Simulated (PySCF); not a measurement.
# C3H5BN2Si: core binding energies at several levels of theory, part 2 of 4

PySCF 2.14.0. Atoms count from 0.

### 4 Core-electron binding energies: PBE0, X2C

Job settings and geometry (Å):

```
{"job": {"kind": "xps", "xc": "PBE0"}, "charge": 0, "multiplicity": 1}
N      1.207724     0.378632    -3.017028
C      1.081460     0.163791    -1.883715
B      0.883826    -0.140219    -0.384534
C      1.962352     0.375116     0.589872
N      2.754117     0.756795     1.347242
C     -0.373726    -0.846478     0.127592
Si    -1.677348     0.509941     0.511616
H     -0.848626    -1.500735    -0.619130
H     -0.223114    -1.370850     1.083657
H     -1.997608     1.264332    -0.733248
H     -1.140533     1.440578     1.544566
H     -2.897321    -0.177351     1.024624
```

Level: delta-SCF UKS PBE0, pcX-2 on the ionised atom, pcseg-1 elsewhere, spin-free X2C.

Standard output:

```text
ground state, core basis on atom 0 (N), 158 functions
  cycle   1  E = -541.30143004  |g| = 4.65e-01
  cycle   2  E = -541.09140826  |g| = 1.08e+00
  cycle   3  E = -541.35461796  |g| = 1.26e-01
  cycle   4  E = -541.35795712  |g| = 4.91e-02
  cycle   5  E = -541.35854326  |g| = 1.11e-02
  cycle   6  E = -541.35857364  |g| = 5.05e-03
  cycle   7  E = -541.35857772  |g| = 1.61e-03
  cycle   8  E = -541.35857903  |g| = 1.45e-04
  E(ground) = -541.35861397 Eh
hole in N 1s of atom 0
  cycle   1  E = -525.75990004  |g| = 1.85e+00
  cycle   2  E = -522.84023913  |g| = 2.58e+00
  cycle   3  E = -526.17649544  |g| = 6.20e-01
  cycle   4  E = -526.31631228  |g| = 5.75e-01
  cycle   5  E = -526.43253662  |g| = 2.54e-01
  cycle   6  E = -526.45117376  |g| = 1.43e-01
  cycle   7  E = -526.46030506  |g| = 1.47e-02
  cycle   8  E = -526.46048855  |g| = 6.15e-03
  cycle   9  E = -526.46054511  |g| = 3.75e-03
  cycle  10  E = -526.46057004  |g| = 2.50e-03
  cycle  11  E = -526.46058168  |g| = 9.51e-04
  cycle  12  E = -526.46058273  |g| = 3.66e-04
  E(ion) = -526.46062320 Eh   <S^2> = 0.7916   hole on atom = 1.000   binding energy = 405.395 eV
ground state, core basis on atom 1 (C), 158 functions
  cycle   1  E = -541.34991567  |g| = 6.95e-02
  cycle   2  E = -541.34819469  |g| = 9.67e-02
  cycle   3  E = -541.34988293  |g| = 4.02e-02
  cycle   4  E = -541.35022027  |g| = 9.67e-03
  cycle   5  E = -541.35024126  |g| = 6.55e-04
  cycle   6  E = -541.35024141  |g| = 1.49e-04
  E(ground) = -541.35028472 Eh
hole in C 1s of atom 1
  cycle   1  E = -530.08006637  |g| = 1.51e+00
  cycle   2  E = -525.27442877  |g| = 2.68e+00
  cycle   3  E = -530.08376957  |g| = 8.91e-01
  cycle   4  E = -530.38600576  |g| = 7.50e-01
  cycle   5  E = -530.60669390  |g| = 1.40e-01
  cycle   6  E = -530.61538267  |g| = 5.18e-02
  cycle   7  E = -530.61692372  |g| = 1.76e-02
  cycle   8  E = -530.61715417  |g| = 9.87e-03
  cycle   9  E = -530.61725107  |g| = 8.00e-03
  cycle  10  E = -530.61732758  |g| = 4.38e-03
  cycle  11  E = -530.61739363  |g| = 1.82e-03
  cycle  12  E = -530.61740419  |g| = 6.80e-04
  cycle  13  E = -530.61740410  |g| = 2.16e-04
  E(ion) = -530.61744626 Eh   <S^2> = 0.8016   hole on atom = 1.000   binding energy = 292.055 eV
ground state, core basis on atom 2 (B), 158 functions
  cycle   1  E = -541.34040873  |g| = 4.72e-02
  cycle   2  E = -541.34034561  |g| = 2.46e-02
  cycle   3  E = -541.34024328  |g| = 3.32e-02
  cycle   4  E = -541.34048271  |g| = 6.76e-03
  cycle   5  E = -541.34049300  |g| = 1.82e-03
  cycle   6  E = -541.34049278  |g| = 1.24e-04
  E(ground) = -541.34058567 Eh
hole in B 1s of atom 2
  cycle   1  E = -533.65190940  |g| = 1.18e+00
  cycle   2  E = -531.58614608  |g| = 2.02e+00
  cycle   3  E = -533.84317171  |g| = 6.41e-01
  cycle   4  E = -533.98593977  |g| = 4.35e-01
  cycle   5  E = -534.06038379  |g| = 1.63e-01
  cycle   6  E = -534.07545452  |g| = 4.19e-02
  cycle   7  E = -534.07645579  |g| = 1.64e-02
  cycle   8  E = -534.07664749  |g| = 4.02e-03
  cycle   9  E = -534.07668278  |g| = 2.18e-03
  cycle  10  E = -534.07670448  |g| = 1.44e-03
  cycle  11  E = -534.07670896  |g| = 1.32e-03
  cycle  12  E = -534.07671078  |g| = 3.59e-04
  E(ion) = -534.07680192 Eh   <S^2> = 0.7894   hole on atom = 1.000   binding energy = 197.658 eV
ground state, core basis on atom 5 (C), 158 functions
  cycle   1  E = -541.34563264  |g| = 5.78e-02
  cycle   2  E = -541.34560982  |g| = 1.58e-02
  cycle   3  E = -541.34555225  |g| = 2.26e-02
  cycle   4  E = -541.34566108  |g| = 7.31e-03
  cycle   5  E = -541.34567346  |g| = 3.92e-04
  E(ground) = -541.34573140 Eh
hole in C 1s of atom 5
  cycle   1  E = -530.09244244  |g| = 1.52e+00
  cycle   2  E = -529.60009742  |g| = 1.68e+00
  cycle   3  E = -530.56449449  |g| = 4.71e-01
  cycle   4  E = -530.54212400  |g| = 5.20e-01
  cycle   5  E = -530.66538923  |g| = 3.73e-02
  cycle   6  E = -530.66601939  |g| = 9.02e-03
  cycle   7  E = -530.66606520  |g| = 2.14e-03
  cycle   8  E = -530.66606930  |g| = 8.80e-04
  cycle   9  E = -530.66607008  |g| = 1.02e-03
  cycle  10  E = -530.66606979  |g| = 3.28e-04
  E(ion) = -530.66619826 Eh   <S^2> = 0.7626   hole on atom = 1.000   binding energy = 290.605 eV
ground state, core basis on atom 6 (Si), 169 functions
  cycle   1  E = -541.41086321  |g| = 2.08e-01
  cycle   2  E = -541.41091524  |g| = 2.59e-02
  cycle   3  E = -541.41091455  |g| = 2.03e-02
  cycle   4  E = -541.41098524  |g| = 6.56e-03
  cycle   5  E = -541.41099381  |g| = 2.57e-03
  cycle   6  E = -541.41099541  |g| = 2.34e-04
  E(ground) = -541.41119338 Eh
hole in Si 1s of atom 6
  cycle   1  E = -472.51931548  |g| = 4.38e+00
  cycle   2  E = -473.00693366  |g| = 1.85e+00
  cycle   3  E = -473.45926056  |g| = 5.37e-01
  cycle   4  E = -473.51549002  |g| = 4.31e-01
  cycle   5  E = -473.58926791  |g| = 1.56e-01
  cycle   6  E = -473.60108421  |g| = 1.77e-02
  cycle   7  E = -473.60123101  |g| = 6.69e-03
  cycle   8  E = -473.60125660  |g| = 7.84e-04
  cycle   9  E = -473.60125628  |g| = 2.42e-04
  E(ion) = -473.60142115 Eh   <S^2> = 0.7520   hole on atom = 1.000   binding energy = 1845.198 eV
hole in Si 2p of atom 6
  cycle   1  E = -537.12925506  |g| = 1.22e+00
  cycle   2  E = -537.20224361  |g| = 8.94e-01
  cycle   3  E = -537.43616525  |g| = 2.26e-01
  cycle   4  E = -537.44264438  |g| = 2.01e-01
  cycle   5  E = -537.45994843  |g| = 4.05e-02
  cycle   6  E = -537.46078345  |g| = 9.26e-03
  cycle   7  E = -537.46083160  |g| = 1.35e-03
  cycle   8  E = -537.46083259  |g| = 4.50e-04
  E(ion) = -537.46102888 Eh   <S^2> = 0.7532   hole on atom = 1.002   binding energy = 107.489 eV
  2p3/2 = 107.259 eV   2p1/2 = 107.876 eV
```

It took 45 s on 1 thread of AMD EPYC 7R43, shared host; peak memory 0.72 GiB.

Binding energies by hole, beside the orbital energy of the ground state; the difference holds orbital relaxation and, for a density functional, its self-interaction error:

```tsv
hole	stands for	environment	ΔSCF (eV; 2p as the shell's mean)	−ε (eV)	⟨S²⟩
N1s on N0	N0, N4	nitrile nitrogen	405.39	392.6	0.792
C1s on C1	C1, C3	nitrile carbon	292.06	279.7	0.802
B1s on B2	B2	boron bonded to 3 C	197.66	187.1	0.789
C1s on C5	C5	sp3 CH2 bonded to B and Si	290.60	279.2	0.763
Si1s on Si6	Si6	silicon bonded to C, 3 H	1845.20	1807.6	0.752
Si2p on Si6	Si6	silicon bonded to C, 3 H	107.46	100.5	0.753
```

Each hole run stands for the others of its class of like atoms.

With the spin-orbit splitting: Si6 2p3/2 107.26, 2p1/2 107.88 eV. The table gives each 2p level as the mean over the whole 2p shell (two parts 2p3/2, one part 2p1/2), which differs a little from the single hole in the log.

### 5 Core-electron binding energies: PBE, X2C

The job, as its differences from that of step 4:

```diff
@@ -1,2 +1,2 @@
-{"job": {"kind": "xps", "xc": "PBE0"}, "charge": 0, "multiplicity": 1}
+{"job": {"kind": "xps", "xc": "PBE"}, "charge": 0, "multiplicity": 1}
 N      1.207724     0.378632    -3.017028
```

Method: delta-SCF UKS PBE, pcX-2 on the ionised atom, pcseg-1 elsewhere, spin-free X2C.

Standard output:

```text
ground state, core basis on atom 0 (N), 158 functions
  cycle   1  E = -541.25857929  |g| = 5.09e-01
  cycle   2  E = -540.94062439  |g| = 1.26e+00
  cycle   3  E = -541.28569478  |g| = 4.12e-01
  cycle   4  E = -541.32452012  |g| = 7.52e-02
  cycle   5  E = -541.32587580  |g| = 2.75e-02
  cycle   6  E = -541.32602202  |g| = 1.84e-02
  cycle   7  E = -541.32609658  |g| = 3.34e-03
  cycle   8  E = -541.32609953  |g| = 6.33e-04
  cycle   9  E = -541.32609928  |g| = 1.79e-04
  E(ground) = -541.32614672 Eh
hole in N 1s of atom 0
  cycle   1  E = -525.74556872  |g| = 1.86e+00
  cycle   2  E = -520.70758394  |g| = 3.02e+00
  cycle   3  E = -525.25744645  |g| = 1.41e+00
  cycle   4  E = -525.85664456  |g| = 1.13e+00
  cycle   5  E = -526.28984595  |g| = 5.23e-01
  cycle   6  E = -526.38394339  |g| = 3.44e-01
  cycle   7  E = -526.44626192  |g| = 6.58e-02
  cycle   8  E = -526.44798579  |g| = 2.96e-02
  cycle   9  E = -526.44839061  |g| = 1.10e-02
  cycle  10  E = -526.44843998  |g| = 3.50e-03
  cycle  11  E = -526.44844750  |g| = 1.01e-03
  cycle  12  E = -526.44844934  |g| = 3.22e-04
  E(ion) = -526.44850947 Eh   <S^2> = 0.7762   hole on atom = 1.000   binding energy = 404.841 eV
ground state, core basis on atom 1 (C), 158 functions
  cycle   1  E = -541.31728616  |g| = 8.67e-02
  cycle   2  E = -541.31062457  |g| = 1.80e-01
  cycle   3  E = -541.31679146  |g| = 6.64e-02
  cycle   4  E = -541.31764670  |g| = 2.59e-02
  cycle   5  E = -541.31779341  |g| = 4.39e-03
  cycle   6  E = -541.31779984  |g| = 5.87e-04
  cycle   7  E = -541.31779952  |g| = 2.81e-04
  E(ground) = -541.31784472 Eh
hole in C 1s of atom 1
  cycle   1  E = -530.06408243  |g| = 1.52e+00
  cycle   2  E = -523.58534420  |g| = 2.91e+00
  cycle   3  E = -525.61046343  |g| = 1.87e+00
  cycle   4  E = -530.13428080  |g| = 1.05e+00
  cycle   5  E = -529.00987949  |g| = 1.22e+00
  cycle   6  E = -530.58180261  |g| = 2.25e-01
  cycle   7  E = -530.51472656  |g| = 3.99e-01
  cycle   8  E = -530.60384442  |g| = 6.61e-02
  cycle   9  E = -530.60621320  |g| = 2.21e-02
  cycle  10  E = -530.60650228  |g| = 5.63e-03
  cycle  11  E = -530.60652542  |g| = 2.12e-03
  cycle  12  E = -530.60652985  |g| = 1.34e-03
  cycle  13  E = -530.60653177  |g| = 8.09e-04
  cycle  14  E = -530.60653200  |g| = 2.46e-04
  E(ion) = -530.60657951 Eh   <S^2> = 0.7768   hole on atom = 1.000   binding energy = 291.468 eV
ground state, core basis on atom 2 (B), 158 functions
  cycle   1  E = -541.30839609  |g| = 5.79e-02
  cycle   2  E = -541.30796488  |g| = 4.64e-02
  cycle   3  E = -541.30713510  |g| = 7.67e-02
  cycle   4  E = -541.30844499  |g| = 1.49e-02
  cycle   5  E = -541.30848943  |g| = 6.28e-03
  cycle   6  E = -541.30849944  |g| = 4.86e-04
  E(ground) = -541.30861162 Eh
hole in B 1s of atom 2
  cycle   1  E = -533.63942330  |g| = 1.19e+00
  cycle   2  E = -530.43527476  |g| = 2.61e+00
  cycle   3  E = -533.71371267  |g| = 8.54e-01
  cycle   4  E = -533.77692104  |g| = 7.74e-01
  cycle   5  E = -533.79044826  |g| = 5.20e-01
  cycle   6  E = -534.06889353  |g| = 5.77e-02
  cycle   7  E = -534.06982952  |g| = 4.26e-02
  cycle   8  E = -534.07102314  |g| = 1.56e-02
  cycle   9  E = -534.07118901  |g| = 4.38e-03
  cycle  10  E = -534.07120197  |g| = 1.35e-03
  cycle  11  E = -534.07120116  |g| = 1.78e-03
  cycle  12  E = -534.07120279  |g| = 4.84e-04
  E(ion) = -534.07131666 Eh   <S^2> = 0.7815   hole on atom = 1.000   binding energy = 196.937 eV
ground state, core basis on atom 5 (C), 158 functions
  cycle   1  E = -541.31318957  |g| = 7.19e-02
  cycle   2  E = -541.31307580  |g| = 2.54e-02
  cycle   3  E = -541.31280196  |g| = 4.19e-02
  cycle   4  E = -541.31318155  |g| = 1.62e-02
  cycle   5  E = -541.31324148  |g| = 1.14e-03
  cycle   6  E = -541.31324367  |g| = 6.74e-04
  cycle   7  E = -541.31324213  |g| = 1.80e-04
  E(ground) = -541.31331559 Eh
hole in C 1s of atom 5
  cycle   1  E = -530.07220548  |g| = 1.53e+00
  cycle   2  E = -528.75666274  |g| = 2.18e+00
  cycle   3  E = -530.28143007  |g| = 8.78e-01
  cycle   4  E = -530.26627053  |g| = 9.00e-01
  cycle   5  E = -530.64351709  |g| = 9.81e-02
  cycle   6  E = -530.64763910  |g| = 3.60e-02
  cycle   7  E = -530.64838242  |g| = 7.18e-03
  cycle   8  E = -530.64840940  |g| = 2.28e-03
  cycle   9  E = -530.64840960  |g| = 2.27e-03
  cycle  10  E = -530.64841225  |g| = 2.63e-04
  E(ion) = -530.64858425 Eh   <S^2> = 0.7605   hole on atom = 1.000   binding energy = 290.202 eV
ground state, core basis on atom 6 (Si), 169 functions
  cycle   1  E = -541.37920840  |g| = 2.67e-01
  cycle   2  E = -541.37922375  |g| = 4.18e-02
  cycle   3  E = -541.37906351  |g| = 4.21e-02
  cycle   4  E = -541.37916985  |g| = 3.30e-02
  cycle   5  E = -541.37940149  |g| = 5.99e-03
  cycle   6  E = -541.37941055  |g| = 1.24e-03
  cycle   7  E = -541.37940916  |g| = 6.30e-04
  cycle   8  E = -541.37941147  |g| = 1.87e-04
  E(ground) = -541.37967205 Eh
hole in Si 1s of atom 6
  cycle   1  E = -472.52053115  |g| = 4.42e+00
  cycle   2  E = -471.46922389  |g| = 2.59e+00
  cycle   3  E = -469.53659736  |g| = 2.16e+00
  cycle   4  E = -473.37775649  |g| = 6.81e-01
  cycle   5  E = -473.26535577  |g| = 8.33e-01
  cycle   6  E = -473.57901793  |g| = 2.52e-01
  cycle   7  E = -473.60988103  |g| = 6.06e-02
  cycle   8  E = -473.61150727  |g| = 3.04e-02
  cycle   9  E = -473.61174616  |g| = 2.31e-02
  cycle  10  E = -473.61198426  |g| = 4.38e-03
  cycle  11  E = -473.61199487  |g| = 1.24e-03
  cycle  12  E = -473.61199549  |g| = 4.64e-04
  E(ion) = -473.61221592 Eh   <S^2> = 0.7515   hole on atom = 1.000   binding energy = 1844.046 eV
hole in Si 2p of atom 6
  cycle   1  E = -537.10623903  |g| = 1.23e+00
  cycle   2  E = -536.82414293  |g| = 1.25e+00
  cycle   3  E = -537.29621084  |g| = 5.42e-01
  cycle   4  E = -537.35116750  |g| = 4.40e-01
  cycle   5  E = -537.43632115  |g| = 9.50e-02
  cycle   6  E = -537.44086087  |g| = 3.17e-02
  cycle   7  E = -537.44141252  |g| = 5.44e-03
  cycle   8  E = -537.44141742  |g| = 4.68e-03
  cycle   9  E = -537.44142600  |g| = 1.99e-03
  cycle  10  E = -537.44142707  |g| = 2.50e-04
  E(ion) = -537.44168875 Eh   <S^2> = 0.7520   hole on atom = 1.002   binding energy = 107.158 eV
  2p3/2 = 106.918 eV   2p1/2 = 107.542 eV
```

Run time: 25 s. Hardware: 1 thread of AMD EPYC 7R43, shared host; peak memory 0.57 GiB.

The holes in one table. −ε is the ground-state orbital energy:

```tsv
hole	stands for	environment	ΔSCF (eV; 2p as the shell's mean)	−ε (eV)	⟨S²⟩
N1s on N0	N0, N4	nitrile nitrogen	404.84	381.5	0.776
C1s on C1	C1, C3	nitrile carbon	291.47	270.3	0.777
B1s on B2	B2	boron bonded to 3 C	196.94	179.3	0.782
C1s on C5	C5	sp3 CH2 bonded to B and Si	290.20	270.0	0.760
Si1s on Si6	Si6	silicon bonded to C, 3 H	1844.05	1784.4	0.751
Si2p on Si6	Si6	silicon bonded to C, 3 H	107.13	95.0	0.752
```

Each hole run stands for the others of its class of like atoms.

With the spin-orbit splitting: Si6 2p3/2 106.92, 2p1/2 107.54 eV. The table gives each 2p level as the mean over the whole 2p shell (two parts 2p3/2, one part 2p1/2), which differs a little from the single hole in the log.

(Continued in part 3 of 4.)
